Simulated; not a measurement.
# UBHLYP/cc-pVDZ run of SiHCl2O2 (SMILES [O][Si](O)(Cl)Cl)

What is the energy change on altering one bond length of SiHCl2O2 at UBHLYP/cc-pVDZ? 

Program for the calculation: unnamed code.

58 further runs of the same task are left out: 7 that didn't finish, 51 set aside as unsound or not needed. Runs told in other sessions of the task aren't counted.

### 1 The system as given

SiHCl2O2 has 6 atoms, charge 0, and is taken as a doublet. SMILES: `[O][Si](O)(Cl)Cl`. The shape is that of a PBE0-D4/def2-TZVP optimisation. This is one conformer, not always the lowest.

Bond lengths: O1–Si2 1.648 Å, Si2–O3 1.616 Å, Si2–Cl4 2.015 Å, Si2–Cl5 2.031 Å, O3–H6 0.960 Å. Angles: O1–Si2–O3 113.7°, O1–Si2–Cl4 113.2°, O1–Si2–Cl5 98.7°, O3–Si2–Cl4 105.7°, O3–Si2–Cl5 114.0°, Cl4–Si2–Cl5 111.7°, Si2–O3–H6 117.6°.

### 2 A single-point energy at UBHLYP/cc-pVDZ

File in.yaml:

```yaml
crystal:
  periodic: [false, false, false]
  atoms:
    - {symbol: O, position_ang: [-1.226100, 0.180900, 1.211600]}
    - {symbol: Si, position_ang: [-0.270900, 0.041200, -0.123700]}
    - {symbol: O, position_ang: [1.051900, -0.855800, 0.114900]}
    - {symbol: Cl, position_ang: [-1.218400, -0.789200, -1.696000]}
    - {symbol: Cl, position_ang: [0.111400, 2.012000, -0.434200]}
    - {symbol: H, position_ang: [1.594100, -0.653200, 0.881200]}
basis:
  gaussian: {orbitals: cc-pVDZ}
magnetization: {spin_polarized: true, initial_magnetization: 1}
hamiltonian: {xc: {name: BHLYP}}
accuracy: high
output: {orbitals: {seedname: orbitals}}
```

On the command line:

```bash
$ dft run in.yaml --threads 1 --pin off --max-ram 3480MiB --events-out events.jsonl --progress --plain --runs-dir runs
```

The program printed:

```text
Warning: RAYON_NUM_THREADS=1 ignored (pool sized by the plan → 1); use --threads N
Functional definition: BHLYP
  name "BHLYP"
  parameter a = 0.5
  exchange = (1 - a)*b88_x + a*exact_x
  correlation = lyp_c
1913 factors; integrals over basis functions are off by at most 3.6e-9 eV
mean field evaluation 1: about -37022.5883 eV, gradient 4.8e1 eV
mean field evaluation 2: about -36998.3391 eV, gradient 9.0e1 eV
mean field evaluation 4: about -37033.8444 eV, gradient 1.0e1 eV
mean field evaluation 8: about -37034.4619 eV, gradient 6.4e-1 eV
mean field evaluation 16: about -37034.4730 eV, gradient 6.3e-2 eV
mean field evaluation 32: about -37034.4759 eV, gradient 3.0e-4 eV
mean field -37034.47585342 eV, -1360.9918847440 hartree, gradient 7.0e-8 eV, S^2 0.753628; 2 other end points of the search recorded, 0 dependent functions left out
reference -37034.47587891 eV, -1360.9918856806 hartree; 33, 32 occupied and 54, 55 virtual orbitals, 1913 factors
Total energy: -37034.47587891 eV, -1360.9918856806 hartree
```

It took 33 s on 1 thread of Arm Neoverse V2, shared host; peak memory 0.52 GiB.

### 3 The distorted shape, same level

File in.yaml:

```yaml
basis:
  gaussian: {orbitals: cc-pVDZ}
crystal:
  periodic: [false, false, false]
  atoms:
    - {symbol: O, position_ang: [-0.089089, 1.177390, 3.098379]}
    - {symbol: Si, position_ang: [0.866111, 1.037690, 1.763079]}
    - {symbol: O, position_ang: [2.188911, 0.140690, 2.001679]}
    - {symbol: Cl, position_ang: [-1.218400, -0.789200, -1.696000]}
    - {symbol: Cl, position_ang: [1.248411, 3.008490, 1.452579]}
    - {symbol: H, position_ang: [2.731111, 0.343290, 2.767979]}
magnetization: {spin_polarized: true, initial_magnetization: 1}
hamiltonian: {xc: {name: BHLYP}}
accuracy: high
output: {orbitals: {seedname: orbitals}}
```

On the command line:

```bash
$ dft run in.yaml --threads 1 --pin off --max-ram 3480MiB --events-out events.jsonl --progress --plain --runs-dir runs
```

The program printed, cut to the lines that bear on the results:

```text
Warning: RAYON_NUM_THREADS=1 ignored (pool sized by the plan → 1); use --threads N
[... 2 set-up lines as earlier in the session ...]
[...]
1838 factors; integrals over basis functions are off by at most 3.4e-9 eV
[...]
mean field -37030.38657174 eV, -1360.8416064138 hartree, gradient 2.9e-8 eV, S^2 1.326939; 10 other end points of the search recorded, 0 dependent functions left out
reference -37030.38660239 eV, -1360.8416075404 hartree; 33, 32 occupied and 54, 55 virtual orbitals, 1838 factors
Total energy: -37030.38660239 eV, -1360.8416075404 hartree
```

Wall time 2.1 min (1 thread of Arm Neoverse V2, shared host); peak memory 0.58 GiB.

### 4 Outcome

Level: UBHLYP/cc-pVDZ.

| quantity | value |
| --- | --- |
| first shape: total energy | -1360.99189 Eh |
| first shape: HOMO energy (highest over α and β) | -10.71 eV |
| first shape: LUMO energy (lowest over α and β) | -3.38 eV |
| first shape: ⟨S²⟩ | 0.754 |
| distorted shape: total energy | -1360.84161 Eh |
| distorted shape: HOMO energy (highest over α and β) | -8.78 eV |
| distorted shape: LUMO energy (lowest over α and β) | -5.04 eV |
| distorted shape: ⟨S²⟩ | 1.327 |
| energy change with the Si2–Cl4 bond stretched from 2.015 to 4.433 Å | 4.089 eV |

**Reading.** With the Si2–Cl4 bond stretched from 2.015 to 4.433 Å the energy rises by 4.09 eV (94 kcal/mol). The first shape isn't relaxed at this level, so the change isn't measured from a minimum. ⟨S²⟩ (distorted shape) is 1.33 where a pure doublet has 0.75: the reference is spin-contaminated.
